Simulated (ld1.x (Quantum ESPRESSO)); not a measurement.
# An ultrasoft potential for Tm, from input to tests, part 2 of 2

Aim: build the potential from the settings below, then test how well it stands in for the atom: other configurations, scattering, ghost states and the plane-wave cutoff that it needs.

ld1.x (Quantum ESPRESSO) 7.5; PBEsol, scalar-relativistic. Step numbers count through all parts.

### Step 3. Testing the new file in other configurations

The input, Tm.test.in:

```
 &input
   title='Tm', zed=69., rel=1, dft='PBESOL', iswitch=2,
   config='[Xe] 4f13 5d0 6s2 6p0'
 /
 &test
   file_pseudo='Tm.UPF', nconf=8,
   configts(1)='4f13 5s2 5p6 5d0 6s2 6p0',
   configts(2)='4f13 5s2 5p6 5d0 6s1 6p0',
   configts(3)='4f13 5s2 5p6 5d0 6s0 6p0',
   configts(4)='4f12 5s2 5p6 5d0 6s0 6p0',
   configts(5)='4f13 5s2 5p6 5d0.5 6s1.5 6p0',
   configts(6)='4f13 5s2 5p6 5d1 6s1 6p0',
   configts(7)='4f13 5s2 5p6 5d0 6s0 6p2',
   configts(8)='4f13 5s1 5p6 5d0 6s2 6p0'
 /
```

Launch:

```console
ld1.x < Tm.test.in > Tm.test.out
```

Tm.test.out, the pseudopotential blocks, each with the warnings that came before it:

```text
     ---------------------- Testing the pseudopotential ----------------------

     Tm
     scalar relativistic calculation

     atomic number is 69.00   valence charge is 23.00
     dft =PBESOL   lsd =0 sic =0 latt =0  beta=0.20 tr2=1.0E-14
     mesh =1269 r(mesh) = 101.07810 xmin = -7.00 dx = 0.01250

     n l     nl             e AE (Ry)        e PS (Ry)    De AE-PS (Ry)
     4 3     4F   1(13.00)       -0.23060       -0.23056       -0.00005
     1 0     5S   1( 2.00)       -3.92639       -3.92636       -0.00004
     2 1     5P   1( 6.00)       -1.97978       -1.97975       -0.00003
     3 2     5D   1( 0.00)       -0.05901       -0.05900       -0.00001
     2 0     6S   1( 2.00)       -0.28605       -0.28604       -0.00001
     3 1     6P   1( 0.00)       -0.08075       -0.08075       -0.00000

     eps = 7.7E-15  iter = 12

     Etot =  -27126.386792 Ry,  -13563.193396 Ha, -369073.294222 eV
     Etotps =  -496.796208 Ry,    -248.398104 Ha,   -6759.256753 eV

     Ekin =      71.653118 Ry,      35.826559 Ha,     974.890341 eV
     Encl =    -913.619308 Ry,    -456.809654 Ha,  -12430.423933 eV
     Ehrt =     418.721075 Ry,     209.360537 Ha,    5696.990448 eV
     Ecxc =    -119.651186 Ry,     -59.825593 Ha,   -1627.937316 eV
     (Ecc =     -61.685253 Ry,     -30.842626 Ha,    -839.270617 eV)
     Epseu=      46.100092 Ry,      23.050046 Ha,     627.223707 eV

     ---------------------- End of pseudopotential test ----------------------

     ---------------------- Testing the pseudopotential ----------------------

     Tm
     scalar relativistic calculation

     atomic number is 69.00   valence charge is 23.00
     dft =PBESOL   lsd =0 sic =0 latt =0  beta=0.20 tr2=1.0E-14
     mesh =1269 r(mesh) = 101.07810 xmin = -7.00 dx = 0.01250

     n l     nl             e AE (Ry)        e PS (Ry)    De AE-PS (Ry)
     4 3     4F   1(13.00)       -0.72063       -0.72015       -0.00048
     1 0     5S   1( 2.00)       -4.42226       -4.42256        0.00030
     2 1     5P   1( 6.00)       -2.47462       -2.47487        0.00025
     3 2     5D   1( 0.00)       -0.48335       -0.48065       -0.00271
     2 0     6S   1( 1.00)       -0.67266       -0.67261       -0.00005
     3 1     6P   1( 0.00)       -0.40139       -0.40175        0.00036

     eps = 8.2E-15  iter = 10

     Etot =  -27125.911259 Ry,  -13562.955630 Ha, -369066.824272 eV
     Etotps =  -496.320556 Ry,    -248.160278 Ha,   -6752.785171 eV
     dEtot_ae =       0.475533 Ry
     dEtot_ps =       0.475653 Ry,   Delta E=      -0.000120 Ry

     Ekin =      71.115026 Ry,      35.557513 Ha,     967.569221 eV
     Encl =    -902.281420 Ry,    -451.140710 Ha,  -12276.164115 eV
     Ehrt =     407.717861 Ry,     203.858930 Ha,    5547.284093 eV
     Ecxc =    -119.367943 Ry,     -59.683972 Ha,   -1624.083604 eV
     (Ecc =     -61.685253 Ry,     -30.842626 Ha,    -839.270617 eV)
     Epseu=      46.495921 Ry,      23.247961 Ha,     632.609234 eV

     ---------------------- End of pseudopotential test ----------------------

     ---------------------- Testing the pseudopotential ----------------------

     Tm
     scalar relativistic calculation

     atomic number is 69.00   valence charge is 23.00
     dft =PBESOL   lsd =0 sic =0 latt =0  beta=0.20 tr2=1.0E-14
     mesh =1269 r(mesh) = 101.07810 xmin = -7.00 dx = 0.01250

     n l     nl             e AE (Ry)        e PS (Ry)    De AE-PS (Ry)
     4 3     4F   1(13.00)       -1.29225       -1.29364        0.00139
     1 0     5S   1( 2.00)       -5.00173       -5.00456        0.00282
     2 1     5P   1( 6.00)       -3.04993       -3.05219        0.00226
     3 2     5D   1( 0.00)       -0.98175       -0.96869       -0.01305  !
     2 0     6S   1( 0.00)       -1.09336       -1.09356        0.00019
     3 1     6P   1( 0.00)       -0.75031       -0.75388        0.00356

     eps = 3.1E-15  iter = 11

     Etot =  -27125.030639 Ry,  -13562.515320 Ha, -369054.842832 eV
     Etotps =  -495.439569 Ry,    -247.719785 Ha,   -6740.798742 eV
     dEtot_ae =       1.356152 Ry
     dEtot_ps =       1.356639 Ry,   Delta E=      -0.000487 Ry

     Ekin =      69.862569 Ry,      34.931284 Ha,     950.528674 eV
     Encl =    -888.964559 Ry,    -444.482279 Ha,  -12094.978982 eV
     Ehrt =     395.328825 Ry,     197.664412 Ha,    5378.722669 eV
     Ecxc =    -119.085331 Ry,     -59.542665 Ha,   -1620.238463 eV
     (Ecc =     -61.685253 Ry,     -30.842626 Ha,    -839.270617 eV)
     Epseu=      47.418926 Ry,      23.709463 Ha,     645.167360 eV

     ---------------------- End of pseudopotential test ----------------------

     Warning: n=3, l=2 expected 0 nodes, found 1
     Warning: n=4, l=3 expected 0 nodes, found 1
     ---------------------- Testing the pseudopotential ----------------------

     Tm
     scalar relativistic calculation

     atomic number is 69.00   valence charge is 23.00
     dft =PBESOL   lsd =0 sic =0 latt =0  beta=0.20 tr2=1.0E-14
     mesh =1269 r(mesh) = 101.07810 xmin = -7.00 dx = 0.01250

     n l     nl             e AE (Ry)        e PS (Ry)    De AE-PS (Ry)
     4 3     4F   1(12.00)       -2.63062       -2.79443        0.16381  !
     1 0     5S   1( 2.00)       -6.16866       -6.27696        0.10830  !
     2 1     5P   1( 6.00)       -4.13715       -4.20921        0.07206  !
     3 2     5D   1( 0.00)       -1.83583       -2.15518        0.31935  !
     2 0     6S   1( 0.00)       -1.74596       -1.76222        0.01626  !
     3 1     6P   1( 0.00)       -1.30062       -1.34988        0.04926  !

     eps = 9.6E-15  iter =  9

     Etot =  -27123.085688 Ry,  -13561.542844 Ha, -369028.380419 eV
     Etotps =  -493.431062 Ry,    -246.715531 Ha,   -6713.471611 eV
     dEtot_ae =       3.301104 Ry
     dEtot_ps =       3.365146 Ry,   Delta E=      -0.064042 Ry

     Ekin =      62.301010 Ry,      31.150505 Ha,     847.648422 eV
     Encl =    -855.976471 Ry,    -427.988235 Ha,  -11646.153181 eV
     Ehrt =     366.714335 Ry,     183.357167 Ha,    4989.402703 eV
     Ecxc =    -117.243665 Ry,     -58.621832 Ha,   -1595.181320 eV
     (Ecc =     -61.685253 Ry,     -30.842626 Ha,    -839.270617 eV)
     Epseu=      50.773728 Ry,      25.386864 Ha,     690.811766 eV

     ---------------------- End of pseudopotential test ----------------------

     ---------------------- Testing the pseudopotential ----------------------

     Tm
     scalar relativistic calculation

     atomic number is 69.00   valence charge is 23.00
     dft =PBESOL   lsd =0 sic =0 latt =0  beta=0.20 tr2=1.0E-14
     mesh =1269 r(mesh) = 101.07810 xmin = -7.00 dx = 0.01250

     n l     nl             e AE (Ry)        e PS (Ry)    De AE-PS (Ry)
     4 3     4F   1(13.00)       -0.21204       -0.20996       -0.00208
     1 0     5S   1( 2.00)       -3.90498       -3.91120        0.00621  !
     2 1     5P   1( 6.00)       -1.96051       -1.96509        0.00457
     3 2     5D   1( 0.50)       -0.05411       -0.05075       -0.00336
     2 0     6S   1( 1.50)       -0.28303       -0.28438        0.00135
     3 1     6P   1( 0.00)       -0.08343       -0.08437        0.00094

     eps = 6.0E-15  iter = 15

     Etot =  -27126.272839 Ry,  -13563.136419 Ha, -369071.743816 eV
     Etotps =  -496.680974 Ry,    -248.340487 Ha,   -6757.688907 eV
     dEtot_ae =       0.113953 Ry
     dEtot_ps =       0.115235 Ry,   Delta E=      -0.001282 Ry

     Ekin =      71.523568 Ry,      35.761784 Ha,     973.127716 eV
     Encl =    -914.062025 Ry,    -457.031012 Ha,  -12436.447404 eV
     Ehrt =     419.125846 Ry,     209.562923 Ha,    5702.497636 eV
     Ecxc =    -119.684708 Ry,     -59.842354 Ha,   -1628.393408 eV
     (Ecc =     -61.685253 Ry,     -30.842626 Ha,    -839.270617 eV)
     Epseu=      46.416345 Ry,      23.208173 Ha,     631.526552 eV

     ---------------------- End of pseudopotential test ----------------------

     ---------------------- Testing the pseudopotential ----------------------

     Tm
     scalar relativistic calculation

     atomic number is 69.00   valence charge is 23.00
     dft =PBESOL   lsd =0 sic =0 latt =0  beta=0.20 tr2=1.0E-14
     mesh =1269 r(mesh) = 101.07810 xmin = -7.00 dx = 0.01250

     n l     nl             e AE (Ry)        e PS (Ry)    De AE-PS (Ry)
     4 3     4F   1(13.00)       -0.20260       -0.20221       -0.00039
     1 0     5S   1( 2.00)       -3.89316       -3.90967        0.01651  !
     2 1     5P   1( 6.00)       -1.95052       -1.96382        0.01330  !
     3 2     5D   1( 1.00)       -0.05458       -0.05070       -0.00388
     2 0     6S   1( 1.00)       -0.28409       -0.28940        0.00532  !
     3 1     6P   1( 0.00)       -0.08869       -0.09254        0.00385

     eps = 5.2E-15  iter = 16

     Etot =  -27126.158295 Ry,  -13563.079148 Ha, -369070.185371 eV
     Etotps =  -496.562845 Ry,    -248.281422 Ha,   -6756.081680 eV
     dEtot_ae =       0.228496 Ry
     dEtot_ps =       0.233364 Ry,   Delta E=      -0.004867 Ry

     Ekin =      71.432497 Ry,      35.716248 Ha,     971.888631 eV
     Encl =    -914.199010 Ry,    -457.099505 Ha,  -12438.311180 eV
     Ehrt =     419.241396 Ry,     209.620698 Ha,    5704.069783 eV
     Ecxc =    -119.710755 Ry,     -59.855378 Ha,   -1628.747797 eV
     (Ecc =     -61.685253 Ry,     -30.842626 Ha,    -839.270617 eV)
     Epseu=      46.673027 Ry,      23.336514 Ha,     635.018884 eV

     ---------------------- End of pseudopotential test ----------------------

     ---------------------- Testing the pseudopotential ----------------------

     Tm
     scalar relativistic calculation

     atomic number is 69.00   valence charge is 23.00
     dft =PBESOL   lsd =0 sic =0 latt =0  beta=0.20 tr2=1.0E-14
     mesh =1269 r(mesh) = 101.07810 xmin = -7.00 dx = 0.01250

     n l     nl             e AE (Ry)        e PS (Ry)    De AE-PS (Ry)
     4 3     4F   1(13.00)       -0.44854       -0.44567       -0.00288
     1 0     5S   1( 2.00)       -4.15321       -4.15130       -0.00191
     2 1     5P   1( 6.00)       -2.20391       -2.20200       -0.00191
     3 2     5D   1( 0.00)       -0.20799       -0.20346       -0.00453
     2 0     6S   1( 0.00)       -0.40087       -0.40001       -0.00086
     3 1     6P   1( 2.00)       -0.17070       -0.17036       -0.00033

     eps = 9.6E-15  iter = 14

     Etot =  -27125.951472 Ry,  -13562.975736 Ha, -369067.371396 eV
     Etotps =  -496.361045 Ry,    -248.180523 Ha,   -6753.336062 eV
     dEtot_ae =       0.435320 Ry
     dEtot_ps =       0.435163 Ry,   Delta E=       0.000157 Ry

     Ekin =      72.193808 Ry,      36.096904 Ha,     982.246795 eV
     Encl =    -908.568350 Ry,    -454.284175 Ha,  -12361.702154 eV
     Ehrt =     413.882562 Ry,     206.941281 Ha,    5631.159130 eV
     Ecxc =    -119.520170 Ry,     -59.760085 Ha,   -1626.154757 eV
     (Ecc =     -61.685253 Ry,     -30.842626 Ha,    -839.270617 eV)
     Epseu=      45.651105 Ry,      22.825552 Ha,     621.114925 eV

     ---------------------- End of pseudopotential test ----------------------

     ---------------------- Testing the pseudopotential ----------------------

     Tm
     scalar relativistic calculation

     atomic number is 69.00   valence charge is 23.00
     dft =PBESOL   lsd =0 sic =0 latt =0  beta=0.20 tr2=1.0E-14
     mesh =1269 r(mesh) = 101.07810 xmin = -7.00 dx = 0.01250

     n l     nl             e AE (Ry)        e PS (Ry)    De AE-PS (Ry)
     4 3     4F   1(13.00)       -1.17746       -1.23822        0.06076  !
     1 0     5S   1( 1.00)       -4.85713       -4.91710        0.05997  !
     2 1     5P   1( 6.00)       -2.86005       -2.90214        0.04209  !
     3 2     5D   1( 0.00)       -0.70049       -0.67019       -0.03029  !
     2 0     6S   1( 2.00)       -0.79822       -0.80079        0.00258
     3 1     6P   1( 0.00)       -0.47791       -0.48528        0.00737  !

     eps = 5.7E-15  iter = 17

     Etot =  -27122.011452 Ry,  -13561.005726 Ha, -369013.764698 eV
     Etotps =  -492.391113 Ry,    -246.195556 Ha,   -6699.322374 eV
     dEtot_ae =       4.375339 Ry
     dEtot_ps =       4.405096 Ry,   Delta E=      -0.029756 Ry

     Ekin =      70.134435 Ry,      35.067218 Ha,     954.227601 eV
     Encl =    -889.619680 Ry,    -444.809840 Ha,  -12103.892368 eV
     Ehrt =     397.230482 Ry,     198.615241 Ha,    5404.596042 eV
     Ecxc =    -118.722942 Ry,     -59.361471 Ha,   -1615.307912 eV
     (Ecc =     -61.685253 Ry,     -30.842626 Ha,    -839.270617 eV)
     Epseu=      48.586592 Ry,      24.293296 Ha,     661.054263 eV

     ---------------------- End of pseudopotential test ----------------------
```

Energies count from the reference configuration 4f13 5s2 5p6 5d0 6s2 6p0; the error is all-electron less pseudo. A star marks tests that logged a warning.

| valence configuration | charge | ΔE all-electron (eV) | error AE − PS (meV) |
| --- | --- | --- | --- |
| 4f13 5s2 5p6 5d0 6s1 6p0 | +1 | 6.470 | -1.6 |
| 4f13 5s2 5p6 5d0 6s0 6p0 | +2 | 18.451 | -6.6 |
| 4f12 5s2 5p6 5d0 6s0 6p0 * | +3 | 44.914 | -871 |
| 4f13 5s2 5p6 5d0.5 6s1.5 6p0 | 0 | 1.550 | -17 |
| 4f13 5s2 5p6 5d1 6s1 6p0 | 0 | 3.109 | -66 |
| 4f13 5s2 5p6 5d0 6s0 6p2 | 0 | 5.923 | +2.1 |
| 4f13 5s1 5p6 5d0 6s2 6p0 | +1 | 59.530 | -405 |

### Step 4. Logarithmic derivatives

Taken from the files of the generation run. The phase is arctan(r·u′/u) with u = r·R, unwrapped, with energies in Ry. A pole is an energy at which the radial function vanishes at the test radius. The pseudo phase is shifted by a multiple of π to meet the all-electron one at the reference energy. Levels narrower than the energy grid can be missing from the poles. Left out: p, d, where the overlap operator is not positive , so their phases aren't trusted. The last column is the largest difference on the grid between −1 and +1 Ry.

| channel | radius (bohr) | reference (Ry) | poles AE | poles PS | window around the reference with phases within 0.05 rad (Ry) | largest difference near zero (rad) |
| --- | --- | --- | --- | --- | --- | --- |
| s | 3.57 | -0.29 | -3.93, 0.82 | -3.93, 0.82 | below 2.8 | 0.000 |
| f | 3.57 | -0.23 | -0.23, 2.44 | -0.23, 2.47 | below 1.1 | 0.012 |

Phases (rad) along the scan:

```
E (Ry)    f AE    f PS    s AE    s PS
 -6.00   1.461   1.461   1.450   1.450
 -5.48   1.456   1.456   1.444   1.444
 -4.96   1.451   1.451   1.436   1.436
 -4.44   1.445   1.445   1.427   1.427
 -3.92   1.438   1.438  -1.635  -1.635
 -3.40   1.429   1.429  -1.736  -1.736
 -2.88   1.419   1.419  -1.755  -1.755
 -2.36   1.406   1.406  -1.781  -1.781
 -1.84   1.389   1.389  -1.822  -1.822
 -1.32   1.366   1.367  -1.898  -1.898
 -0.80   1.331   1.331  -2.107  -2.107
 -0.28   1.206   1.207  -3.414  -3.414
  0.24  -1.955  -1.953  -4.503  -4.503
  0.76  -2.292  -2.280  -4.699  -4.699
  1.28  -3.833  -3.790  -4.797  -4.796
  1.80  -4.513  -4.502  -4.894  -4.893
  2.32  -4.686  -4.680  -5.076  -5.069
  2.84  -4.791  -4.786  -5.913  -5.842
  3.36  -4.921  -4.914  -7.389  -7.358
  3.88  -5.362  -5.346  -7.659  -7.648
  4.40  -7.317  -7.315  -7.754  -7.747
  4.92  -7.675  -7.675  -7.806  -7.800
```

### Step 5. Cutoff and ghost test in a Bessel basis

A separate test, outside the generator: the pseudo-atom's Hamiltonian at the reference potential is diagonalised in spherical Bessel functions j_l(qr) that vanish at 20 bohr, with q² up to the cutoff.

No cutoffs are read. The overlap operator is not positive in p, d (lowest eigenvalue -8.780), so the test is not defined there. The ghost test is not conclusive.

### Step 6. What came out

The summary covers parts 1 to 2.

```
                                                quantity                                                                value
                                                 cutoffs                                                       not determined
                                            bound ghosts                                                       not determined
                            largest test error (AE − PS)  -871 meV, for 4f12 5s2 5p6 5d0 6s0 6p0 (this test logged a warning)
largest phase difference near zero energy, channels read                                                            0.012 rad
         lowest eigenvalue of the overlap (Bessel basis)                                                           -8.780 (d)
               density cutoff estimated by the generator                                                               501 Ry
```

The overlap operator is not positive definite in p, d, so a plane-wave run would break down once the basis is large enough. By total energies transferability is poor: the largest error is 871 meV on 44.9 eV, for 4f12 5s2 5p6 5d0 6s0 6p0. No cutoffs are read. Ghosts could not be judged. Near zero energy the phases of the channels with partial waves that could be evaluated agree within 0.012 rad. These are tests on the free atom; a crystal test is still owed.

Run time: the calculation behind this took 3.2 s of wall time on one thread of Arm Neoverse V1. The machine was shared with other jobs, which can slow a run.
